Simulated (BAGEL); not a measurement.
# CHClFGeN (SMILES N#[C][GeH]([F])[Cl]) at HF/STO-3G (density fitting with cc-pvqz-jkfit)

What is the energy change on altering one bond length of CHClFGeN at HF/STO-3G (density fitting with cc-pvqz-jkfit)? 

The calculation is run with BAGEL 1.2.2.

8 further runs of the same task are left out: 6 that didn't finish, 2 set aside as unsound or not needed.

## 1. The structure to begin with

CHClFGeN: 6 atoms, total charge 0, spin state singlet. As SMILES, `N#[C][GeH]([F])[Cl]`. The coordinates come from a PBE0-D4/def2-TZVP relaxation.

Bond lengths: N1–C2 1.151 Å, C2–Ge3 1.913 Å, Ge3–F4 1.718 Å, Ge3–Cl5 2.113 Å, Ge3–H6 1.520 Å. Angles: N1–C2–Ge3 178.0°, C2–Ge3–F4 105.5°, C2–Ge3–Cl5 108.2°, F4–Ge3–Cl5 107.8°, C2–Ge3–H6 113.0°, F4–Ge3–H6 109.5°, Cl5–Ge3–H6 112.5°.

## 2. A single-point energy at HF/STO-3G (density fitting with cc-pvqz-jkfit)

job.json

```json
{ "bagel" : [

{
  "title" : "molecule",
  "basis" : "sto-3g",
  "df_basis" : "cc-pvqz-jkfit",
  "angstrom" : true,
  "geometry" : [
    { "atom" : "N", "xyz" : [   -1.036900,   -2.307000,    0.030700 ] },
    { "atom" : "C", "xyz" : [   -0.544000,   -1.267300,    0.040100 ] },
    { "atom" : "Ge", "xyz" : [    0.237100,    0.477900,    0.107700 ] },
    { "atom" : "F", "xyz" : [    1.896000,    0.253800,   -0.276600 ] },
    { "atom" : "Cl", "xyz" : [   -0.627600,    1.648100,   -1.423900 ] },
    { "atom" : "H", "xyz" : [    0.117300,    1.130400,    1.475800 ] }
  ]
},
{
  "title" : "hf"
},
{
  "title" : "print",
  "file" : "orbitals.molden",
  "orbitals" : true
}

]}
```

Command:

```console
BAGEL_NUM_THREADS=1 BAGEL job.json > job.out
```

The log of the run:

```text
* using 1 threads per process

  ===============================================================
  ===============================================================

  *** Geometry ***

  { "atom" : "N", "xyz" : [     -1.959457,     -4.359598,      0.058015 ] },
  { "atom" : "C", "xyz" : [     -1.028011,     -2.394850,      0.075778 ] },
  { "atom" : "Ge", "xyz" : [      0.448054,      0.903100,      0.203524 ] },
  { "atom" : "F", "xyz" : [      3.582921,      0.479612,     -0.522698 ] },
  { "atom" : "Cl", "xyz" : [     -1.185992,      3.114458,     -2.690781 ] },
  { "atom" : "H", "xyz" : [      0.221665,      2.136146,      2.788858 ] },

  Number of auxiliary basis functions:      735

  Since a DF basis is specified, we compute 2- and 3-index integrals:
    o Being stored without compression. Storage requirement is 0.011 GB

  Number of basis functions:       43
  Number of electrons      :       72

    * METHOD: MOLECULE                             0.35

  *** RHF ***

  === Nuclear Repulsion ===
   429.9881248137

      * DIIS with orbital gradients will be used.

  === RHF iteration (sto-3g) ===
      0      -2695.98102047          0.01894561           0.06
      1      -2696.06616623          0.01611727           0.05
      2      -2696.16339283          0.00160647           0.05
      3      -2696.16545814          0.00042329           0.05
      4      -2696.16573216          0.00006954           0.05
      5      -2696.16573909          0.00001331           0.05
      6      -2696.16573933          0.00000356           0.05
      7      -2696.16573935          0.00000177           0.05
      8      -2696.16573935          0.00000096           0.05
      9      -2696.16573935          0.00000047           0.05
     10      -2696.16573935          0.00000012           0.06
     11      -2696.16573935          0.00000003           0.05
     12      -2696.16573935          0.00000001           0.05
    * SCF iteration converged.

    * Permanent dipole moment:
           (   -0.451263,    -0.615098,    -0.911336) a.u.

    * METHOD: HF                                   0.83

    * METHOD: PRINT                                0.00

  ===============================================================
```

It took 1.4 s on 1 thread of Intel Xeon 6975P-C (Granite Rapids), shared host; peak memory 0.11 GiB.

## 3. The distorted shape

calc.json

```json
{ "bagel": [

{
  "title": "molecule",
  "basis": "sto-3g",
  "df_basis": "cc-pvqz-jkfit",
  "angstrom": "true",
  "geometry": [
    { "atom": "N", "xyz": [   -2.363995,   -2.127723,    0.338134 ] },
    { "atom": "C", "xyz": [   -1.871095,   -1.088023,    0.347534 ] },
    { "atom": "Ge", "xyz": [   -1.089995,    0.657177,    0.415134 ] },
    { "atom": "F", "xyz": [    1.896000,    0.253800,   -0.276600 ] },
    { "atom": "Cl", "xyz": [   -1.954695,    1.827377,   -1.116466 ] },
    { "atom": "H", "xyz": [   -1.209795,    1.309677,    1.783234 ] }
  ]
},
{
  "title": "hf"
},
{
  "title": "print",
  "file": "orbitals.molden",
  "orbitals": "true"
}

]}
```

Command:

```console
BAGEL_NUM_THREADS=1 BAGEL calc.json > calc.out
```

The log of the run:

```text
* using 1 threads per process

  ===============================================================
  ===============================================================

  *** Geometry ***

  { "atom" : "N", "xyz" : [     -4.467303,     -4.020814,      0.638981 ] },
  { "atom" : "C", "xyz" : [     -3.535857,     -2.056065,      0.656744 ] },
  { "atom" : "Ge", "xyz" : [     -2.059792,      1.241885,      0.784490 ] },
  { "atom" : "F", "xyz" : [      3.582921,      0.479612,     -0.522698 ] },
  { "atom" : "Cl", "xyz" : [     -3.693838,      3.453242,     -2.109815 ] },
  { "atom" : "H", "xyz" : [     -2.286181,      2.474931,      3.369824 ] },

  Number of auxiliary basis functions:      735

  Since a DF basis is specified, we compute 2- and 3-index integrals:
    o Being stored without compression. Storage requirement is 0.011 GB

  Number of basis functions:       43
  Number of electrons      :       72

    * METHOD: MOLECULE                             0.35

  *** RHF ***

  === Nuclear Repulsion ===
   378.3906705470

      * DIIS with orbital gradients will be used.

  === RHF iteration (sto-3g) ===
      0      -2695.46042841          0.01957793           0.06
      1      -2690.81733421          0.05851320           0.05
      2      -2695.66550753          0.01097477           0.05
      3      -2695.77473407          0.00956083           0.05
      4      -2695.81739980          0.00718293           0.05
      5      -2695.85371011          0.00392594           0.05
      6      -2695.86767695          0.00018055           0.06
      7      -2695.86769878          0.00015063           0.06
      8      -2695.86771931          0.00002666           0.05
      9      -2695.86772035          0.00001601           0.05
     10      -2695.86772084          0.00001074           0.05
     11      -2695.86772145          0.00000839           0.05
     12      -2695.86772211          0.00000492           0.05
     13      -2695.86772230          0.00000338           0.05
     14      -2695.86772237          0.00000132           0.05
     15      -2695.86772238          0.00000067           0.05
     16      -2695.86772238          0.00000055           0.05
     17      -2695.86772238          0.00000014           0.05
     18      -2695.86772238          0.00000008           0.06
     19      -2695.86772238          0.00000006           0.06
     20      -2695.86772238          0.00000005           0.06
     21      -2695.86772238          0.00000004           0.06
     22      -2695.86772238          0.00000004           0.05
     23      -2695.86772238          0.00000003           0.06
     24      -2695.86772238          0.00000001           0.05
     25      -2695.86772238          0.00000001           0.06
    * SCF iteration converged.

    * Permanent dipole moment:
           (   -0.328622,    -0.650033,    -0.878877) a.u.

    * METHOD: HF                                   1.56

    * METHOD: PRINT                                0.00

  ===============================================================
```

It took 2.2 s on 1 thread of Intel Xeon 6975P-C (Granite Rapids), shared host; peak memory 0.11 GiB.

## 4. Results

Level: HF/STO-3G (density fitting with cc-pvqz-jkfit).

| quantity | value |
| --- | --- |
| first shape: total energy | -2696.16574 Eh |
| first shape: dipole moment | 3.02 D |
| first shape: HOMO energy | -11.14 eV |
| first shape: LUMO energy | 6.92 eV |
| first shape: HOMO–LUMO gap | 18.06 eV |
| distorted shape: total energy | -2695.86772 Eh |
| distorted shape: dipole moment | 2.90 D |
| distorted shape: HOMO energy | -6.46 eV |
| distorted shape: LUMO energy | 0.67 eV |
| distorted shape: HOMO–LUMO gap | 7.12 eV |
| energy change with the Ge3–F4 bond stretched from 1.718 to 3.092 Å | 8.109 eV |

One bond (distorted shape) is far stretched, which a spin-restricted single reference describes badly; a broken-symmetry solution may lie lower. With the Ge3–F4 bond stretched from 1.718 to 3.092 Å the energy rises by 8.11 eV (782 kJ/mol). The first shape isn't relaxed at this level, so the change isn't measured from a minimum. A restricted reference can't describe the breaking bond well at this length. The minimal basis adds a large error of its own.
